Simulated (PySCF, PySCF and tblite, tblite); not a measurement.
# C5H11NSe: a path driven as pyramidal inversion, and NMR exchange

How fast is pyramidal inversion in C5H11NSe (`CN1CC[Se]CC1`), and when do the exchanging lines merge?

Computed with tblite 0.8.0 (tight binding) and PySCF 2.14.0 (DFT, with response routines of our own); each step states its level. Atoms count from 0 throughout.

## 1. The molecule as given

18 atoms, charge 0, multiplicity 1; geometry from: force field or distance geometry start.

Bonds of the start (Å): C0–H7 1.11, C0–H8 1.12, C0–H9 1.11, C0–N1 1.47, C2–C3 1.53, C2–H10 1.12, C2–H11 1.11, C3–H12 1.13, C3–H13 1.12, C3–Se4 1.93, C5–C6 1.52, C5–H14 1.12, C5–H15 1.10, C6–H16 1.11, C6–H17 1.11, N1–C2 1.49, N1–C6 1.47, Se4–C5 1.95.

## 2. GFN2-xTB relaxation, start minimum

The job: settings as JSON, then the geometry in Å.

```
{"job": {"xc": "GFN2-xTB", "basis": "xTB", "kind": "relax"}, "charge": 0, "multiplicity": 1}
C     -0.895100    -1.904200    -0.032400
N     -0.341300    -0.578100     0.284600
C      1.114600    -0.573600    -0.026200
C      1.782100     0.678500     0.539700
Se     1.156400     2.275600    -0.350100
C     -0.700500     1.855400     0.064900
C     -1.062400     0.470000    -0.453900
H     -0.794900    -2.122300    -1.112500
H     -1.974000    -1.940600     0.248200
H     -0.397500    -2.696700     0.559100
H      1.270400    -0.620900    -1.131400
H      1.600000    -1.457900     0.427900
H      1.568300     0.751500     1.646500
H      2.885400     0.593000     0.402100
H     -0.851000     1.916400     1.168900
H     -1.349000     2.616300    -0.402900
H     -2.158600     0.348100    -0.300500
H     -0.861800     0.395700    -1.543600
```

Launch:

```
> OMP_NUM_THREADS=1 python ens_run.py task.json out
```

The driver reads the study from task.json and runs its stages one after another.

The program printed:

```text
step      E/eV     max force
  0    -609.59905    1.273
  1    -609.68016    0.486
  2    -609.71213    0.386
  3    -609.72288    0.316
  4    -609.73398    0.219
  5    -609.73942    0.190
  6    -609.74386    0.148
  7    -609.74539    0.097
  8    -609.74606    0.066
  9    -609.74631    0.030
 10    -609.74643    0.026
 11    -609.74650    0.027
 12    -609.74659    0.022
 13    -609.74670    0.029
 14    -609.74681    0.028
 15    -609.74692    0.036
 16    -609.74703    0.039
 17    -609.74715    0.029
 18    -609.74725    0.022
 19    -609.74731    0.017
 20    -609.74735    0.020
 21    -609.74741    0.022
 22    -609.74749    0.024
 23    -609.74757    0.026
 24    -609.74764    0.020
 25    -609.74770    0.018
 26    -609.74777    0.020
 27    -609.74785    0.022
 28    -609.74793    0.023
 29    -609.74799    0.019
 30    -609.74805    0.018
 31    -609.74812    0.023
 32    -609.74819    0.021
 33    -609.74826    0.014
 34    -609.74829    0.012
 35    -609.74831    0.010
 36    -609.74833    0.010
 37    -609.74835    0.011
 38    -609.74836    0.009
 39    -609.74837    0.005
 40    -609.74837    0.004
 41    -609.74838    0.004
 42    -609.74838    0.003
 43    -609.74838    0.002
```

The energy fell by 0.149 eV, and the atoms moved 0.05 Å (root mean square).

## 3. Relaxed scan, inversion

The job: settings as JSON, then the geometry in Å.

```
{"job": {"xc": "GFN2-xTB", "basis": "xTB", "coordinate": [["t", [6, 0, 2, 1], 0.3333333333333333], ["t", [0, 2, 6, 1], 0.3333333333333333], ["t", [2, 6, 0, 1], 0.3333333333333333]], "kind": "drive"}, "charge": 0, "multiplicity": 1}
C     -0.899094    -1.887295    -0.015308
N     -0.327903    -0.583743     0.250021
C      1.093474    -0.560782    -0.048560
C      1.783248     0.649632     0.554267
Se     1.157331     2.308136    -0.289079
C     -0.715532     1.842943     0.070316
C     -1.043995     0.460014    -0.462565
H     -0.831615    -2.176316    -1.075811
H     -1.947981    -1.882962     0.277989
H     -0.376918    -2.633138     0.582374
H      1.278081    -0.585905    -1.139320
H      1.540330    -1.459124     0.388686
H      1.563866     0.725253     1.620328
H      2.861257     0.596831     0.402461
H     -0.857678     1.881781     1.151353
H     -1.334489     2.600466    -0.410327
H     -2.115149     0.286543    -0.319683
H     -0.835991     0.423984    -1.548800
```

The program printed:

```text
point  coordinate     E/eV
  0     25.600     -609.70626
  1     17.600     -609.62197
  2      9.000     -609.53790
  3     -0.000     -609.50780
  4     -8.800     -609.53586
  5    -17.200     -609.60214
  6    -24.500     -609.64877
  7    -30.600     -609.62692
```

The highest point is number 3, 4.6 kcal/mol above the first.

## 4. Nudged elastic band, leg 1

Changed since step 3:

```diff
@@ -1,2 +1,2 @@
-{"job": {"xc": "GFN2-xTB", "basis": "xTB", "coordinate": [["t", [6, 0, 2, 1], 0.3333333333333333], ["t", [0, 2, 6, 1], 0.3333333333333333], ["t", [2, 6, 0, 1], 0.3333333333333333]], "kind": "drive"}, "charge": 0, "multiplicity": 1}
+{"job": {"xc": "GFN2-xTB", "basis": "xTB", "kind": "neb"}, "charge": 0, "multiplicity": 1}
 C     -0.899094    -1.887295    -0.015308
```

The program printed:

```text
image   E - E0 / eV
  0       0.0000
  1       0.0689
  2       0.2395
  3       0.1604
  4       0.0961
  5       0.0473
  6       0.0005
```

The highest point is number 2, 5.5 kcal/mol above the first.

## 5. Saddle search, leg 1

The job: settings as JSON, then the geometry in Å.

```
{"job": {"xc": "GFN2-xTB", "basis": "xTB", "kind": "saddle"}, "charge": 0, "multiplicity": 1}
C     -0.900777    -1.775633     0.270150
N     -0.244915    -0.633819    -0.294433
C      1.181357    -0.536353    -0.351447
C      1.743741     0.509185     0.613457
Se     1.069912     2.300808     0.146547
C     -0.816084     1.731236     0.117382
C     -0.982083     0.497086    -0.771172
H     -1.124298    -2.540024    -0.491529
H     -1.840612    -1.482908     0.740399
H     -0.273841    -2.235825     1.035529
H      1.492940    -0.269107    -1.374004
H      1.614119    -1.511457    -0.112414
H      1.438114     0.301986     1.640345
H      2.831543     0.560645     0.557921
H     -1.110500     1.519035     1.146804
H     -1.391558     2.576382    -0.261279
H     -2.041662     0.234413    -0.823861
H     -0.645394     0.754351    -1.788393
```

The program printed:

```text
step      E/eV     max force
  0    -609.50887   0.0387
  1    -609.50823   0.0110
  2    -609.50824   0.0017
  3    -609.40792   1.3608
  4    -609.50780   0.3026
  5    -609.51079   0.0391
  6    -609.51089   0.0054
  7    -609.51051   0.1213
  8    -609.51098   0.0054
  9    -609.51125   0.0241
 10    -609.51113   0.0064
 11    -609.51123   0.0060
 12    -609.51130   0.0088
 13    -609.51137   0.0082
 14    -609.51141   0.0054
 15    -609.51144   0.0121
 16    -609.51145   0.0014
lowest wavenumbers (cm-1): -229.2 79.9 123.6 181.6 228.3 339.6
```

Point group C1; 1 imaginary mode, 229i cm⁻¹, carried by N1, C0, H8, H7. Steps downhill from it reached both ends.

## 6. Shieldings, start: revPBE/pcSseg-1

The job: settings as JSON, then the geometry in Å.

```
{"job": {"kind": "nmr", "xc": "revPBE", "basis": "pcSseg-1", "pop": false}, "charge": 0, "multiplicity": 1}
C     -0.899094    -1.887295    -0.015308
N     -0.327903    -0.583743     0.250021
C      1.093474    -0.560782    -0.048560
C      1.783248     0.649632     0.554267
Se     1.157331     2.308136    -0.289079
C     -0.715532     1.842943     0.070316
C     -1.043995     0.460014    -0.462565
H     -0.831615    -2.176316    -1.075811
H     -1.947981    -1.882962     0.277989
H     -0.376918    -2.633138     0.582374
H      1.278081    -0.585905    -1.139320
H      1.540330    -1.459124     0.388686
H      1.563866     0.725253     1.620328
H      2.861257     0.596831     0.402461
H     -0.857678     1.881781     1.151353
H     -1.334489     2.600466    -0.410327
H     -2.115149     0.286543    -0.319683
H     -0.835991     0.423984    -1.548800
```

The program printed:

```text
coarse grid: 65544 points
cycle   1  E = -2652.8040146545  dE = -4.415e-01  |g| = 9.270e-01  |ddm| = 3.937e+00
cycle   2  E = -2652.6732831119  dE =  1.307e-01  |g| = 1.029e+00  |ddm| = 1.583e+00
cycle   3  E = -2652.8463939348  dE = -1.731e-01  |g| = 3.818e-01  |ddm| = 1.459e+00
cycle   4  E = -2652.8848600773  dE = -3.847e-02  |g| = 7.906e-02  |ddm| = 5.113e-01
cycle   5  E = -2652.8861423075  dE = -1.282e-03  |g| = 2.601e-02  |ddm| = 7.786e-02
cycle   6  E = -2652.8862923012  dE = -1.500e-04  |g| = 3.338e-03  |ddm| = 2.425e-02
cycle   7  E = -2652.8862948230  dE = -2.522e-06  |g| = 2.295e-03  |ddm| = 6.853e-03
final grid: 139200 points
cycle   8  E = -2652.8863195336  dE =  3.250e-06  |g| = 4.564e-03  |ddm| = 7.545e-03
cycle   9  E = -2652.8863061728  dE =  1.336e-05  |g| = 9.074e-03  |ddm| = 1.320e-02
cycle  10  E = -2652.8863240827  dE = -1.791e-05  |g| = 2.786e-04  |ddm| = 8.594e-03
cycle  11  E = -2652.8863241009  dE = -1.823e-08  |g| = 2.397e-05  |ddm| = 2.934e-04
cycle  12  E = -2652.8863241011  dE = -1.683e-10  |g| = 1.068e-05  |ddm| = 5.003e-05
converged SCF energy = -2652.8863241011

GIAO shielding tensors (ppm)
atom      isotropic    diamagn.    paramagn.     s11        s22        s33       span
  0 C      131.824     245.503    -113.679     99.800    113.134    182.537     82.737
  1 N      197.100     322.144    -125.044    185.670    196.068    209.562     23.892
  2 C      119.631     246.828    -127.197    101.098    116.788    141.006     39.908
  3 C      147.968     245.829     -97.861    140.683    145.615    157.605     16.922
  4 Se    1493.830    2997.405   -1503.575   1075.814   1639.242   1766.434    690.619
  5 C      147.975     245.829     -97.854    140.689    145.623    157.612     16.922
  6 C      119.633     246.827    -127.193    101.104    116.787    141.010     39.906
  7 H       29.578      29.416       0.162     26.365     26.416     35.952      9.587
  8 H       29.341      29.948      -0.606     25.191     26.719     36.115     10.924
  9 H       29.342      29.948      -0.607     25.191     26.719     36.115     10.925
 10 H       29.439      30.665      -1.226     25.266     29.229     33.823      8.557
 11 H       28.645      31.205      -2.560     23.595     28.841     33.499      9.904
 12 H       28.588      29.726      -1.138     22.981     27.175     35.610     12.629
 13 H       29.508      28.883       0.625     23.922     27.351     37.251     13.329
 14 H       28.589      29.726      -1.137     22.982     27.175     35.610     12.629
 15 H       29.508      28.882       0.626     23.923     27.349     37.252     13.329
 16 H       28.645      31.204      -2.559     23.594     28.843     33.498      9.905
 17 H       29.439      30.664      -1.225     25.264     29.230     33.822      8.558
```

Run time: 67 s. Hardware: 1 thread of Arm Neoverse N1, shared host; peak memory 0.73 GiB.

Key values: HOMO -4.77 eV, LUMO -0.33 eV; dipole 1.72 D.

[end of part 1 of 2]
